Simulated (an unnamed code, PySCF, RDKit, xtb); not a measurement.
# GeSeSO: a search for the lowest isomer, part 2 of 2

Only the formula GeSeSO is given. Aim: find the structure of lowest free energy at 298.15 K, then its properties.

xtb, the unnamed code and PySCF; isolated molecules.

### Step 12. Putting it together

Energies in kcal/mol from c102; G adds the thermal terms to the CCSD(T)/def2-TZVP energy. The columns left of the relaxed level are at the tight-binding geometries.

| label | SMILES | spin | GFN2-xTB | HF/STO-3G | r2SCAN-D4/def2-SVP | PBE0-D3(BJ)/def2-SVP | HF/def2-TZVP | MP2/def2-TZVP | CCSD(T)/def2-TZVP | G | share at equilibrium | T1 |
| --- | --- | --- | --- | --- | --- | --- | --- | --- | --- | --- | --- | --- |
| c102 | [O]1[Ge][S][Se]1 ‡ | singlet | 0.0 | 0.0 | 0.0 | 0.0 | 0.0 | 0.0 | 0.0 | 0.0 | 100.0 % | 0.020 |
| c072 | [O]1[S]2[Se][Ge]12 ‡ | singlet | 8.2 | 19.0 | 13.9 | 13.3 | 17.4 | 8.5 | 10.5 | 9.8 | < 0.1 % | 0.018 |
| c864a | [O]=[Ge]1[S][Se]1 | singlet | 24.9 | 27.6 | 12.9 | 14.5 | 20.9 | 5.7 | 11.1 | 10.6 | < 0.1 % | 0.018 |

‡ marks the bonded skeleton alone, with all bonds drawn single: no Lewis structure was assigned that passes a check against the bond lengths.

Lowest found: c102, `[O]1[Ge][S][Se]1` ‡, a singlet of point group Cs. Bond lengths: Ge1–O2 1.829 Å, Ge1–S3 2.305 Å, O2–Se4 1.801 Å, S3–Se4 2.231 Å. Angles: Ge1–O2–Se4 106.9°, O2–Ge1–S3 85.1°, Ge1–S3–Se4 80.0°, O2–Se4–S3 88.0°.

```xyz
4

Ge   -0.5307   -1.3093    0.5142
O    -0.4053   -0.1042   -0.8553
S     1.2881   -0.2005    1.3958
Se    0.9849    0.9755   -0.4754
```

‡ marks the bonded skeleton alone, with all bonds drawn single: no Lewis structure was assigned that passes a check against the bond lengths.

### Step 13. Density, orbitals and dipole (PBE0/def2-TZVPD)

Contents of input.yaml:

```yaml
crystal:
  periodic: [false, false, false]
  atoms:
    - symbol: Ge
      position_ang: [-0.530694, -1.309269, 0.514171]
    - symbol: O
      position_ang: [-0.405292, -0.104173, -0.855331]
    - symbol: S
      position_ang: [1.288141, -0.200492, 1.395848]
    - symbol: Se
      position_ang: [0.984916, 0.975504, -0.475428]
basis:
  gaussian:
    orbitals: def2-TZVPD
hamiltonian:
  xc: {name: PBE0}
output: {forces: true, orbitals: {seedname: orbitals}}
```

Launch:

```bash
dft run input.yaml --threads 2 --pin off --max-ram 4350MiB --events-out events.jsonl --progress --plain --runs-dir runs
```

Log, shortened:

```text
Warning: RAYON_NUM_THREADS=2 ignored (pool sized by the plan → 2); use --threads N
Functional definition: PBE0
  name "PBE0"
[...]
1378 factors; their error is unknown
[...]
mean field -134731.50880928 eV, -4951.2916244442 hartree, gradient 1.9e-5 eV, S^2 0.000000; 0 other end points of the search recorded, 0 dependent functions left out
[...]
reference -134731.50885106 eV, -4951.2916259796 hartree; 45, 45 occupied and 152, 152 virtual orbitals, 1378 factors
Total energy: -134731.50885106 eV, -4951.2916259796 hartree
Atom 0 at    -0.530694    -1.309269     0.514171 Å, force     0.263758     0.282069    -0.026053 eV/Å
Atom 1 at    -0.405292    -0.104173    -0.855331 Å, force     0.157657     0.117398     0.049773 eV/Å
Atom 2 at     1.288141    -0.200492     1.395848 Å, force    -0.175012     0.078104    -0.318796 eV/Å
Atom 3 at     0.984916     0.975504    -0.475428 Å, force    -0.246403    -0.477571     0.295076 eV/Å
Dipole moment:    -0.078915    -0.128335     0.063461 e Å
```

Wall time 7.8 s (2 threads of Intel Xeon at 2.70GHz, shared host); peak memory 0.7 GiB.

### Step 14. Frequencies after a tight-binding relaxation (GFN2-xTB)

Contents of start.xyz:

```xyz
4
c102
Ge    -0.530694    -1.309269     0.514171
O     -0.405292    -0.104173    -0.855331
S      1.288141    -0.200492     1.395848
Se     0.984916     0.975504    -0.475428
```

Launch:

```bash
xtb start.xyz --gfn 2 --ohess tight
```

Log, shortened:

```text
* xtb version 6.7.1
[...]
          :  # basis functions                  34          :
[...]
          :  # electrons                        22          :
[...]
          :  Hamiltonian                  GFN2-xTB          :
[...]
          :  net charge                          0          :
          :  unpaired electrons                  0          :
[...]
   *** convergence criteria satisfied after 17 iterations ***
[...]
   *** GEOMETRY OPTIMIZATION CONVERGED AFTER 8 ITERATIONS ***
[...]
   *** convergence criteria satisfied after 3 iterations ***
[...]
         ::                     SUMMARY                     ::
         :::::::::::::::::::::::::::::::::::::::::::::::::::::
         :: total energy             -12.500643848474 Eh    ::
         :: gradient norm              0.000179145398 Eh/a0 ::
         :: HOMO-LUMO gap              2.074094564578 eV    ::
         ::.................................................::
         :: SCC energy               -12.509443218108 Eh    ::
         :: -> isotropic ES            0.012011675573 Eh    ::
         :: -> anisotropic ES         -0.004395090705 Eh    ::
         :: -> anisotropic XC          0.004662423754 Eh    ::
         :: -> dispersion             -0.004413281182 Eh    ::
         :: repulsion energy           0.008799369634 Eh    ::
         :: add. restraining           0.000000000000 Eh    ::
         :: total charge               0.000000000000 e     ::
         :::::::::::::::::::::::::::::::::::::::::::::::::::::
[...]
        11        2.0000           -0.3702450             -10.0749 (HOMO)
        12                         -0.2940234              -8.0008 (LUMO)
[...]
     #   Z          covCN         q      C6AA      α(0)
     1  32 Ge       2.109     0.425   241.489    32.300
     2   8 O        1.620    -0.408    21.033     6.190
     3  16 S        1.844    -0.227   150.740    20.665
     4  34 Se       2.269     0.211   228.819    26.358
[...]
molecular dipole:
                 x           y           z       tot (Debye)
 q only:       -0.258      -0.488       0.292
   full:       -0.627      -0.633       0.013       2.264
molecular quadrupole (traceless):
[...]
          | TOTAL ENERGY              -12.500643848475 Eh   |
          | TOTAL ENTHALPY            -12.489781340318 Eh   |
          | TOTAL FREE ENERGY         -12.526818186063 Eh   |
          | GRADIENT NORM               0.000179171470 Eh/α |
[...]
```

### Step 15. Electronic excitations (TD-CAM-B3LYP/def2-SVPD)

An in-house driver calls PySCF's response routines at TD-CAM-B3LYP/def2-SVPD; it has no typed input.

Log:

```text
coarse grid: 26248 points
cycle   1  E = -4951.3626264787  dE = -1.064e+00  |g| = 8.233e-01  |ddm| = 2.679e+00
cycle   2  E = -4951.0514305824  dE =  3.112e-01  |g| = 1.517e+00  |ddm| = 2.063e+00
cycle   3  E = -4951.4869211651  dE = -4.355e-01  |g| = 2.154e-01  |ddm| = 1.308e+00
cycle   4  E = -4951.4969543413  dE = -1.003e-02  |g| = 6.014e-02  |ddm| = 3.084e-01
cycle   5  E = -4951.4978605920  dE = -9.063e-04  |g| = 1.346e-02  |ddm| = 8.301e-02
cycle   6  E = -4951.4979168879  dE = -5.630e-05  |g| = 3.043e-03  |ddm| = 2.001e-02
cycle   7  E = -4951.4979221848  dE = -5.297e-06  |g| = 1.137e-03  |ddm| = 8.013e-03
final grid: 49072 points
cycle   8  E = -4951.4978746337  dE = -2.975e-07  |g| = 1.007e-03  |ddm| = 3.641e-03
cycle   9  E = -4951.4978744443  dE =  1.894e-07  |g| = 1.382e-03  |ddm| = 3.315e-03
cycle  10  E = -4951.4978750223  dE = -5.780e-07  |g| = 2.756e-04  |ddm| = 1.856e-03
cycle  11  E = -4951.4978750375  dE = -1.520e-08  |g| = 7.197e-05  |ddm| = 2.481e-04
cycle  12  E = -4951.4978750404  dE = -2.957e-09  |g| = 4.130e-05  |ddm| = 1.655e-04
cycle  13  E = -4951.4978750414  dE = -9.995e-10  |g| = 5.594e-06  |ddm| = 1.316e-04
converged SCF energy = -4951.4978750414

Static polarisability (au): isotropic 79.719, principal 58.598 79.340 101.220

Singlet excitations
state   eV       nm        f      main configurations
  1   2.3538    526.7   0.00041   H->L 0.96
  2   3.4658    357.7   0.00219   H->L+2 0.95
  3   3.5218    352.0   0.06135   H->L+1 0.97
  4   4.2326    292.9   0.01869   H-1->L+1 0.95
  5   4.2497    291.7   0.00374   H-1->L 0.96
  6   4.5365    273.3   0.00353   H-2->L 0.89
  7   5.0701    244.5   0.00020   H-2->L+1 0.77, H-3->L 0.16
  8   5.1681    239.9   0.01420   H-3->L 0.53, H-1->L+2 0.40

Triplet excitations (Tamm-Dancoff, eV): 1.7950 2.6500 2.8874
```

The roots found:

| excited state | energy (eV) | strength |
| --- | --- | --- |
| 1 | 2.354 | 0.0004 |
| 2 | 3.466 | 0.0022 |
| 3 | 3.522 | 0.0614 |
| 4 | 4.233 | 0.0187 |
| 5 | 4.250 | 0.0037 |
| 6 | 4.537 | 0.0035 |
| 7 | 5.070 | 0.0002 |
| 8 | 5.168 | 0.0142 |

### Step 16. NMR shieldings (GIAO PBE0/pcSseg-1)

An in-house driver calls PySCF's response routines at GIAO PBE0/pcSseg-1; it has no typed input.

Log:

```text
coarse grid: 26248 points
cycle   1  E = -4950.5552246110  dE = -1.159e+00  |g| = 1.325e+00  |ddm| = 2.608e+00
cycle   2  E = -4949.6270944899  dE =  9.281e-01  |g| = 2.365e+00  |ddm| = 2.235e+00
cycle   3  E = -4950.6210192401  dE = -9.939e-01  |g| = 7.349e-01  |ddm| = 1.863e+00
cycle   4  E = -4950.7259169140  dE = -1.049e-01  |g| = 1.765e-01  |ddm| = 6.343e-01
cycle   5  E = -4950.7299329536  dE = -4.016e-03  |g| = 1.106e-01  |ddm| = 3.521e-01
cycle   6  E = -4950.7339568741  dE = -4.024e-03  |g| = 1.517e-02  |ddm| = 1.522e-01
cycle   7  E = -4950.7340034548  dE = -4.658e-05  |g| = 4.213e-03  |ddm| = 1.867e-02
cycle   8  E = -4950.7340078273  dE = -4.373e-06  |g| = 1.619e-03  |ddm| = 6.013e-03
final grid: 49072 points
cycle   9  E = -4950.7339661140  dE =  8.799e-07  |g| = 2.670e-03  |ddm| = 3.832e-03
cycle  10  E = -4950.7339629931  dE =  3.121e-06  |g| = 4.776e-03  |ddm| = 6.107e-03
cycle  11  E = -4950.7339675275  dE = -4.534e-06  |g| = 6.538e-04  |ddm| = 3.684e-03
cycle  12  E = -4950.7339676123  dE = -8.479e-08  |g| = 1.082e-04  |ddm| = 5.771e-04
cycle  13  E = -4950.7339676146  dE = -2.254e-09  |g| = 1.247e-05  |ddm| = 1.033e-04
cycle  14  E = -4950.7339676146  dE = -3.365e-11  |g| = 6.508e-06  |ddm| = 2.353e-05
converged SCF energy = -4950.7339676146

GIAO shielding tensors (ppm)
atom      isotropic    diamagn.    paramagn.     s11        s22        s33       span
  0 Ge     705.015    2753.129   -2048.113   -106.881    740.394   1481.534   1588.415
  1 O       39.613     400.686    -361.073   -349.305    157.799    310.345    659.650
  2 S       56.417    1055.401    -998.984   -511.892    330.808    350.336    862.228
  3 Se    -383.400    2994.914   -3378.315  -2275.647   -144.578   1270.024   3545.671
```

Isotropic shieldings (absolute, not shifts; non-relativistic, which misses 10 ppm and more beside bromine and heavier atoms):

| atoms | shielding (ppm) |
| --- | --- |
| Ge1 | 705.0 |
| O2 | 39.6 |
| S3 | 56.4 |
| Se4 | -383.4 |

### Step 17. The cation at the same geometry (PBE0/def2-TZVPD)

Contents of input.yaml:

```yaml
basis:
  gaussian: {orbitals: def2-TZVPD}
crystal:
  periodic: [false, false, false]
  atoms:
    - symbol: Ge
      position_ang: [-0.530694, -1.309269, 0.514171]
    - symbol: O
      position_ang: [-0.405292, -0.104173, -0.855331]
    - symbol: S
      position_ang: [1.288141, -0.200492, 1.395848]
    - symbol: Se
      position_ang: [0.984916, 0.975504, -0.475428]
total_charge: 1
magnetization: {spin_polarized: true, initial_magnetization: 1}
hamiltonian: {xc: {name: PBE0}}
```

Launch:

```bash
dft run input.yaml --threads 2 --pin off --max-ram 4350MiB --events-out events.jsonl --progress --plain --runs-dir runs
```

Log:

```text
Warning: RAYON_NUM_THREADS=2 ignored (pool sized by the plan → 2); use --threads N
[... 2 set-up lines as earlier in the session ...]
  parameter a = 0.25
  parameter kappa = 0.804
  parameter beta = 0.06672455060314922
  exchange = (1 - a)*pbe_x(kappa = kappa, mu = beta*pi^2/3) + a*exact_x
  correlation = pbe_c(beta = beta)
1378 factors; their error is unknown
mean field evaluation 1: about -134707.3593 eV, gradient 6.5e1 eV
mean field evaluation 2: about -134558.1531 eV, gradient 1.4e2 eV
mean field evaluation 4: about -134717.3086 eV, gradient 3.0e1 eV
mean field evaluation 8: about -134722.6233 eV, gradient 3.8e-1 eV
mean field evaluation 16: about -134723.1713 eV, gradient 4.0e-3 eV
mean field -134723.17132643 eV, -4950.9852276008 hartree, gradient 8.7e-5 eV, S^2 0.754511; 2 other end points of the search recorded, 0 dependent functions left out
reference -134723.17136202 eV, -4950.9852289090 hartree; 45, 44 occupied and 152, 153 virtual orbitals, 1378 factors
Total energy: -134723.17136202 eV, -4950.9852289090 hartree
```

It took 14 s on 2 threads of Intel Xeon at 2.70GHz, shared host; peak memory 0.94 GiB.

Difference from the parent: 8.34 eV.

### Step 18. The anion at the same geometry (PBE0/def2-TZVPD)

Contents of input.yaml:

```yaml
basis:
  gaussian:
    orbitals: def2-TZVPD
crystal:
  periodic: [false, false, false]
  atoms:
    - {symbol: Ge, position_ang: [-0.530694, -1.309269, 0.514171]}
    - {symbol: O, position_ang: [-0.405292, -0.104173, -0.855331]}
    - {symbol: S, position_ang: [1.288141, -0.200492, 1.395848]}
    - {symbol: Se, position_ang: [0.984916, 0.975504, -0.475428]}
total_charge: -1
magnetization:
  spin_polarized: true
  initial_magnetization: 1
hamiltonian:
  xc: pbe0
scf:
  lower_state_search: off
```

Launch:

```bash
dft run input.yaml --threads 2 --pin off --max-ram 4350MiB --events-out events.jsonl --progress --plain --runs-dir runs
```

Log, shortened:

```text
Warning: RAYON_NUM_THREADS=2 ignored (pool sized by the plan → 2); use --threads N
[... 2 set-up lines as earlier in the session ...]
[...]
1378 factors; their error is unknown
[...]
mean field -134732.33093556 eV, -4951.3218370280 hartree, gradient 6.3e-6 eV, S^2 0.754203; 0 other end points of the search recorded, 0 dependent functions left out
reference -134732.33096723 eV, -4951.3218381917 hartree; 46, 45 occupied and 151, 152 virtual orbitals, 1378 factors
Total energy: -134732.33096723 eV, -4951.3218381917 hartree
Checks for a lower state left out: stability, starts, cluster_reference, orbital_swaps, neighbouring_geometries, increment
```

It took 11 s on 2 threads of Intel Xeon at 2.70GHz, shared host; peak memory 0.8 GiB.

Parent less the species with the added electron: 0.82 eV.

### Step 19. The triplet at the same geometry (PBE0/def2-TZVPD)

Contents of input.yaml:

```yaml
crystal:
  periodic: [false, false, false]
  atoms:
    - {symbol: Ge, position_ang: [-0.530694, -1.309269, 0.514171]}
    - {symbol: O, position_ang: [-0.405292, -0.104173, -0.855331]}
    - {symbol: S, position_ang: [1.288141, -0.200492, 1.395848]}
    - {symbol: Se, position_ang: [0.984916, 0.975504, -0.475428]}
basis:
  gaussian:
    orbitals: def2-TZVPD
magnetization:
  spin_polarized: true
  initial_magnetization: 2
hamiltonian:
  xc: {name: PBE0}
```

Launch:

```bash
dft run input.yaml --threads 2 --pin off --max-ram 4350MiB --events-out events.jsonl --progress --plain --runs-dir runs
```

Log, shortened:

```text
Warning: RAYON_NUM_THREADS=2 ignored (pool sized by the plan → 2); use --threads N
[... 7 set-up lines as earlier in the session ...]
1378 factors; their error is unknown
mean field evaluation 1: about -134723.0026 eV, gradient 4.3e1 eV
mean field evaluation 2: about -134649.9845 eV, gradient 1.2e2 eV
mean field evaluation 4: about -134727.6594 eV, gradient 1.6e1 eV
mean field evaluation 8: about -134729.1773 eV, gradient 1.8e-1 eV
mean field evaluation 16: about -134729.7240 eV, gradient 1.8e-3 eV
mean field evaluation 32: about -134729.6878 eV, gradient 2.1e0 eV
mean field -134729.72397233 eV, -4951.2260328964 hartree, gradient 2.5e-5 eV, S^2 2.006510; 4 other end points of the search recorded, 0 dependent functions left out
reference -134729.72401995 eV, -4951.2260346462 hartree; 46, 44 occupied and 151, 153 virtual orbitals, 1378 factors
Total energy: -134729.72401995 eV, -4951.2260346462 hartree
```

It took 22 s on 2 threads of Intel Xeon at 2.70GHz, shared host; peak memory 0.94 GiB.

It lies 1.78 eV above the singlet.

### Step 20. What came out

The summary covers parts 1 to 2.

```
                                                       quantity                                                                                value
                                         lowest structure found                                                      [O]1[Ge][S][Se]1 ‡, singlet, Cs
                                                  next finalist                              [O]1[S]2[Se][Ge]12 ‡, singlet, 9.8 kcal/mol higher in G
                      share at equilibrium, among the finalists                                                                              100.0 %
                                                         funnel  27 starts, 17 minima at GFN2-xTB, 13 screening runs, 2 rescued, 3 relaxed, 3 ranked
harmonic wavenumbers, lowest and highest (PBE0-D3(BJ)/def2-SVP)                                                                     191 and 678 cm⁻¹
                            rotational constants, same geometry                                                         0.156, 0.05244, 0.03924 cm⁻¹
                                dipole moment (PBE0/def2-TZVPD)                                                                               0.79 D
                                  HOMO energy (PBE0/def2-TZVPD)                                                                             -6.35 eV
                                  LUMO energy (PBE0/def2-TZVPD)                                                                             -2.50 eV
                                HOMO–LUMO gap (PBE0/def2-TZVPD)                                                                              3.85 eV
                     lowest excitation (TD-CAM-B3LYP/def2-SVPD)                                                                  2.35 eV (f = 0.000)
                   strongest of the states computed, same level                                                                  3.52 eV (f = 0.061)
            lowest triplet excitation, same level, Tamm-Dancoff                                                                              1.79 eV
                                     vertical ionisation energy                                                                              8.34 eV
                                     vertical electron affinity                                                                              0.82 eV
                                  vertical triplet less singlet                                                                             +1.78 eV
```

**Reading.** `[O]1[Ge][S][Se]1` ‡ comes out lowest. It came from a random start; the drawn patterns missed it. Among the finalists first place is clear (9.8 kcal/mol); structures outside the list aren't covered. GFN2-xTB, HF/STO-3G, r2SCAN-D4/def2-SVP, PBE0-D3(BJ)/def2-SVP, HF/def2-TZVP and MP2/def2-TZVP already put its bonding pattern lowest among the structures in one piece. The search is not exhaustive (a finite list of starts, one conformer a finalist), so a lower isomer can't be ruled out.

‡ marks the bonded skeleton alone, with all bonds drawn single: no Lewis structure was assigned that passes a check against the bond lengths.
